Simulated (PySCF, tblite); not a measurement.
# C4H3GeN2 radical: geometry, infrared bands and EPR parameters

Aim: predict the infrared bands and EPR parameters of C4H3GeN2 radical (`[H]/[C]=[N]\[Ge@@H]([C]#C)[C]#N`).

The runs use tblite 0.8.0 and PySCF 2.14.0, with density-fitted response routines of our own; the level of theory stands in each step. All values are computed, except where a source is named. Atoms are numbered from 0 throughout.

## Step 1: The starting structure

10 atoms, charge 0, multiplicity 2; geometry from: force field or distance geometry start.

Bonds of the start (Å): C0–N1 1.28, N1–Ge2 1.87, Ge2–C3 1.89, C3–C4 1.20, Ge2–C5 1.89, C5–N6 1.15, C0–H7 1.09, Ge2–H8 1.55, C4–H9 1.06.

## Step 2: Relaxing the molecule with GFN2-xTB

The job: settings as JSON, then the geometry in Å.

```
{"job": {"kind": "relax", "xc": "GFN2-xTB", "basis": "xTB"}, "charge": 0, "multiplicity": 2}
C     -1.244200     2.057800    -0.399300
N     -1.472300     0.915400    -0.935600
Ge    -0.591300    -0.611900    -0.307200
C      1.271200    -0.381600    -0.500900
C      2.462100    -0.250200    -0.600200
C     -1.032100    -0.890600     1.510800
N     -1.286800    -1.058300     2.623900
H     -0.550000     2.187500     0.430200
H     -1.052700    -1.837500    -1.139900
H      3.505200    -0.126000    -0.704300
```

The run is started by

```console
OMP_NUM_THREADS=1 python probes_run.py task.json out
```

One launch serves the whole session: the jobs run in the order shown.

Standard output:

```text
step      E/eV     max force
  0    -479.08096    4.323
  1    -479.07596    5.604
  2    -479.27275    2.471
  3    -479.26113    2.434
  4    -479.31853    0.608
  5    -479.32930    0.570
  6    -479.36958    0.836
  7    -479.39558    0.866
  8    -479.42216    0.662
  9    -479.42922    1.621
 10    -479.44797    0.598
 11    -479.45810    0.382
 12    -479.47674    0.643
 13    -479.48645    0.465
 14    -479.49269    0.227
 15    -479.49774    0.279
 16    -479.50472    0.469
 17    -479.51034    0.360
 18    -479.51478    0.256
 19    -479.51837    0.206
 20    -479.52177    0.276
 21    -479.52505    0.267
 22    -479.52772    0.183
 23    -479.53012    0.243
 24    -479.53314    0.345
 25    -479.53653    0.297
 26    -479.53852    0.137
 27    -479.53967    0.121
 28    -479.54138    0.229
 29    -479.54374    0.341
 30    -479.54665    0.300
 31    -479.54863    0.137
 32    -479.54983    0.149
 33    -479.55111    0.219
 34    -479.55327    0.304
 35    -479.55649    0.231
 36    -479.55938    0.173
 37    -479.56164    0.140
 38    -479.56349    0.153
 39    -479.56467    0.143
 40    -479.56585    0.106
 41    -479.56707    0.106
 42    -479.56812    0.136
 43    -479.56886    0.118
 44    -479.56936    0.066
 45    -479.56957    0.047
 46    -479.56969    0.034
 47    -479.56977    0.035
 48    -479.56988    0.038
 49    -479.57009    0.061
 50    -479.57052    0.096
 51    -479.57125    0.134
 52    -479.57222    0.144
 53    -479.57325    0.122
 54    -479.57424    0.098
 55    -479.57545    0.138
 56    -479.57727    0.259
 57    -479.57864    0.373
 58    -479.57961    0.385
 59    -479.58272    0.357
 60    -479.58471    0.093
 61    -479.58651    0.141
 62    -479.58788    0.146
 63    -479.58954    0.114
 64    -479.59226    0.161
 65    -479.59516    0.217
 66    -479.59759    0.176
 67    -479.59901    0.181
 68    -479.59975    0.154
 69    -479.60114    0.166
 70    -479.60154    0.063
 71    -479.60178    0.054
 72    -479.60239    0.050
 73    -479.60274    0.060
 74    -479.60317    0.054
 75    -479.60342    0.041
 76    -479.60363    0.041
 77    -479.60384    0.052
 78    -479.60420    0.053
 79    -479.60473    0.061
 80    -479.60529    0.049
 81    -479.60570    0.055
 82    -479.60594    0.053
 83    -479.60613    0.061
 84    -479.60645    0.038
 85    -479.60696    0.133
 86    -479.60761    0.092
 87    -479.60846    0.086
 88    -479.60904    0.097
 89    -479.60919    0.082
 90    -479.60943    0.034
 91    -479.60957    0.035
 92    -479.60972    0.050
 93    -479.60980    0.048
 94    -479.60986    0.031
 95    -479.60990    0.013
 96    -479.60993    0.010
```

Step by step: (not every step is listed) (the energy doesn't fall at every step)

```csv
step,energy from step 0 (eV),largest force (eV/Å)
0,0.0000,4.3229
1,0.0050,5.6040
2,-0.1918,2.4714
3,-0.1802,2.4342
4,-0.2376,0.6076
5,-0.2483,0.5702
6,-0.2886,0.8357
7,-0.3146,0.8663
8,-0.3412,0.6616
16,-0.4238,0.4694
24,-0.4522,0.3452
32,-0.4689,0.1488
40,-0.4849,0.1065
48,-0.4889,0.0377
56,-0.4963,0.2591
64,-0.5113,0.1607
72,-0.5214,0.0501
80,-0.5243,0.0493
88,-0.5281,0.0973
91,-0.5286,0.0354
92,-0.5288,0.0501
93,-0.5288,0.0479
94,-0.5289,0.0310
95,-0.5289,0.0134
96,-0.5290,0.0095
```

Close pairs (by a distance rule), those that changed most:

```csv
bond,before (Å),after (Å),change (Å)
C0–N1,1.282,1.201,-0.081
Ge2–H8,1.552,1.503,-0.049
Ge2–C5,1.891,1.932,+0.040
C0–H7,1.089,1.077,-0.012
Ge2–C3,1.887,1.895,+0.009
C5–N6,1.154,1.147,-0.007
N1–Ge2,1.872,1.869,-0.003
C4–H9,1.056,1.053,-0.002
```

The final coordinates are the input of the step that follows.

## Step 3: Infrared spectrum with GFN2-xTB

The job: settings as JSON, then the geometry in Å.

```
{"job": {"kind": "ir", "xc": "GFN2-xTB", "basis": "xTB"}, "charge": 0, "multiplicity": 2}
C     -1.436536     2.222387    -0.522060
N     -0.962816     1.160594    -0.823109
Ge    -0.437852    -0.541574    -0.256944
C      1.441883    -0.596893    -0.493131
C      2.639563    -0.623004    -0.606974
C     -0.822963    -1.038188     1.569755
N     -1.127815    -1.173417     2.667356
H     -1.819402     2.711527     0.358031
H     -1.152079    -1.468541    -1.199461
H      3.686900    -0.648238    -0.715990
```

Standard output:

```text
mode    cm-1     km/mol
  1      64.0     11.29
  2      70.9      2.99
  3      75.8      2.93
  4     139.3     36.99
  5     217.0      7.38
  6     224.1      8.47
  7     259.9     31.18
  8     281.2     24.75
  9     318.5     21.15
 10     364.0     16.21
 11     432.1     12.99
 12     519.9     51.58
 13     551.6     22.23
 14     628.6     68.80
 15     646.9     41.92
 16     672.5     73.25
 17     678.6     59.85
 18     808.5    408.08
 19    1870.8    295.18
 20    1964.6    322.31
 21    2174.6     14.50
 22    2285.6    199.74
 23    2986.4     49.32
 24    3344.1      3.54
```

The strongest bands and the atoms that carry them (share of the mass-weighted mode):

```csv
cm⁻¹,km/mol,atoms
520,51.6,"C4 34 %, C3 29 %, Ge2 27 %"
629,68.8,"H8 59 %, H7 15 %"
672,73.2,"H9 78 %, C4 15 %"
679,59.9,"H9 76 %, C4 14 %"
808,408.1,"H7 76 %, C0 20 %"
1871,295.2,"C0 48 %, N1 47 %"
1965,322.3,H8 99 %
2286,199.7,"C5 55 %, N6 44 %"
```

## Step 4: EPR parameters: B3LYP/def2-TZVP-core+pcH-1

Same as in step 3 but for these lines:

```diff
@@ -1,2 +1,2 @@
-{"job": {"kind": "ir", "xc": "GFN2-xTB", "basis": "xTB"}, "charge": 0, "multiplicity": 2}
+{"job": {"kind": "epr", "basis": "pcH-1"}, "charge": 0, "multiplicity": 2}
 C     -1.436536     2.222387    -0.522060
```

With the program's defaults for keys left out, this is: UKS B3LYP, def2-TZVP-core on Ge, pcH-1 on C H N, non-relativistic, mean-field spin-orbit, GIAO.

Standard output:

```text
UKS, coarse grid
  cycle   1  E = -2340.49969393  |g| = 1.40e+00
  cycle   2  E = -2340.21571770  |g| = 1.25e+00
  cycle   3  E = -2340.42549583  |g| = 7.56e-01
  cycle   4  E = -2340.62024157  |g| = 3.15e-01
  cycle   5  E = -2340.65445801  |g| = 5.37e-02
  cycle   6  E = -2340.65475134  |g| = 4.79e-02
  cycle   7  E = -2340.65577105  |g| = 4.80e-03
  cycle   8  E = -2340.65578155  |g| = 2.29e-03
  cycle   9  E = -2340.65578612  |g| = 1.37e-03
  cycle  10  E = -2340.65578686  |g| = 6.69e-04
UKS, final grid
  cycle   1  E = -2340.65575714  |g| = 1.29e-03
  cycle   2  E = -2340.65575372  |g| = 3.02e-03
  cycle   3  E = -2340.65575804  |g| = 1.68e-04
  cycle   4  E = -2340.65575807  |g| = 1.43e-04
  cycle   5  E = -2340.65575810  |g| = 9.56e-05
  cycle   6  E = -2340.65575810  |g| = 2.89e-05
E = -2340.65575810 Eh   <S^2> = 0.7546 (exact 0.7500)
g shifts (ppm)      1          2          3
  rmc          -187       -187       -187
  gc             15         14        -62
  oz_so       -3724        263        583
  total       -3896         90        334
hyperfine (MHz)  atom isotope    a_iso     a_fc   dipolar eigenvalues
    0   13C     370.94     371.21    -49.38    -42.17     91.55
    1   14N      96.53      96.63     -9.69     -5.66     15.35
    2  73Ge    -118.51    -119.41    -13.43      6.21      7.21
    3   13C      -3.51      -3.52     -1.08      0.01      1.07
    4   13C       2.04       2.09     -1.38     -1.07      2.45
    5   13C      52.77      52.79     -3.54     -1.97      5.50
    6   14N       1.61       1.66     -1.71     -1.39      3.10
    7    1H     192.86     192.87    -19.05     -4.52     23.57
    8    1H      -5.65      -5.65     -2.57     -1.48      4.05
    9    1H      -1.24      -1.24     -0.99     -0.35      1.34
```

It took 1.9 min on 1 thread of Arm Neoverse V2, shared host; peak memory 1.1 GiB.

Principal g values 1.99842, 2.00241, 2.00265; g(iso) = 2.00116, against 2.00232 for a free electron.

Hyperfine couplings, nucleus by nucleus at this fixed geometry (no averaging over rotations):

```csv
nuclei,isotope,a(iso) (MHz),"a(iso) (G, at g = 2.0023)",largest dipolar term (MHz)
C0,13C,370.9,132.4,91.5
H7,1H,192.9,68.8,23.6
Ge2,73Ge,-118.5,-42.3,-13.4
N1,14N,96.5,34.4,15.4
C5,13C,52.8,18.8,5.5
H8,1H,-5.6,-2.0,4.0
C3,13C,-3.5,-1.3,-1.1
C4,13C,2.0,0.7,2.4
N6,14N,1.6,0.6,3.1
H9,1H,-1.2,-0.4,1.3
```

Mulliken spin populations:

```csv
atom,value (e)
C0,0.61
N1,0.11
Ge2,0.16
C3,-0.01
C4,0.02
C5,0.02
N6,0.02
H7,0.07
H8,0.00
H9,0.00
```

In first order the couplings over 0.8 MHz of 1H, 14N give 72 distinct lines over 141.3 G.

The fields below are evaluated on a grid from the run's orbitals.

ELF in a plane through or near 4 of the atoms.

Ten even steps from ' ' (0.00) to '@' (0.98):
```
                                                        
                                                        
                            ..::--::                    
                          ::==++**++--                  
                        ::==**##****==..                
                      ..==**##%%%%**==..                
                        ==##..--##**--..                
            ..::::::..  ::##%%####++::                  
          ..--++******==::::++**==..                    
        ..--++**%%%%++%%##::..::--..                    
      ::##@@%%--::##--++%%--::++**==::......            
      ==@@@@@@**::%%##**++..==######******==..          
      ..##@@%%****##**==..  ++##%%%%++++%%++..          
          ....::--==--..    ==++**##==%%##--            
                            ....--##@@@@%%==            
                                ::##@@@@%%==            
                                  --++++::              
                                                        
                                                        
                                                        
```
The map spans 12.5 Å across and 10.8 Å up, centred on the molecule. Atoms in the plane (x, y in Å): C0 (2.1, -1.6), C3 (-1.6, -0.2), C4 (-2.7, -0.5), C5 (0.6, 2.0).

log10 of the density (e/Å³) in the same plane.

Ten even steps from ' ' (-4.0) to '@' (1.3):
```
                                                        
                            ..::::....                  
                        ..::--====----..                
                      ::--==++++++++==--..              
                    ..--==++**####**++--::              
                  ..::--==**######**++--::              
            ..::::::--==++**%%@@##**++--::              
        ..::----========++**######++==--..              
      ..::--==++++++********##****++==::..              
      ::--==++**########****##**++++==--::::..          
    ..--==**####@@%%@@####**********++++==--::..        
    ..--++**####%%####****++**########****==--::        
    ..--==++********++++====**####%%@@##**++==::..      
      ..::--==========------++****##%%##**++--::        
        ....::::----::::::::--==++******++==--..        
            ..........    ..::--====++++==--::..        
                              ..::------::::..          
                                  ......                
                                                        
                                                        
```
The map spans 12.5 Å across and 10.8 Å up, centred on the molecule. Atoms in the plane (x, y in Å): C0 (2.1, -1.6), C3 (-1.6, -0.2), C4 (-2.7, -0.5), C5 (0.6, 2.0).

On the surface of density 0.002 e/bohr³ the electrostatic potential runs from -1.57 V near N6 to 1.82 V near H9.

The spin density lies nearest to C0 49 %; N1 20 %; H7 12 %; Ge2 10 %.

## Step 5: Summary of results

| quantity | value |
| --- | --- |
| strongest single infrared mode (GFN2-xTB) | 808 cm⁻¹, 408 km/mol |
| zero-point energy (GFN2-xTB) | 30.8 kcal/mol |
| g(iso) (B3LYP) | 2.00116 |
| ⟨S²⟩ | 0.755 (exact 0.75) |
| largest a(iso) | 13C on C0, 370.9 MHz |
| potential on the surface of density 0.002 e/bohr³, 1st and 99th percentile | -1.57 V and 1.82 V |

What this shows: Relaxing lowered the energy by 0.529 eV in 96 steps; the close pair that moved most is C0–N1, from 1.282 to 1.201 Å. All 24 modes are real, so the xTB geometry is a minimum. The strongest single mode, at 808 cm⁻¹, moves mainly H7. Unscaled tight-binding wavenumbers are off by several per cent, some by more. Its intensities can rank the bands wrongly. C0 carries the largest spin population, 0.61 e. The isotropic g lies 1.2 ppt below the free-electron value. The hyperfine terms hold no scalar relativity, which the heavier nuclei need. These values are for one conformer; the search (at its own cheap level) found 2 more, at 0.32, 0.32 kcal/mol, and measured spectra average over such forms.
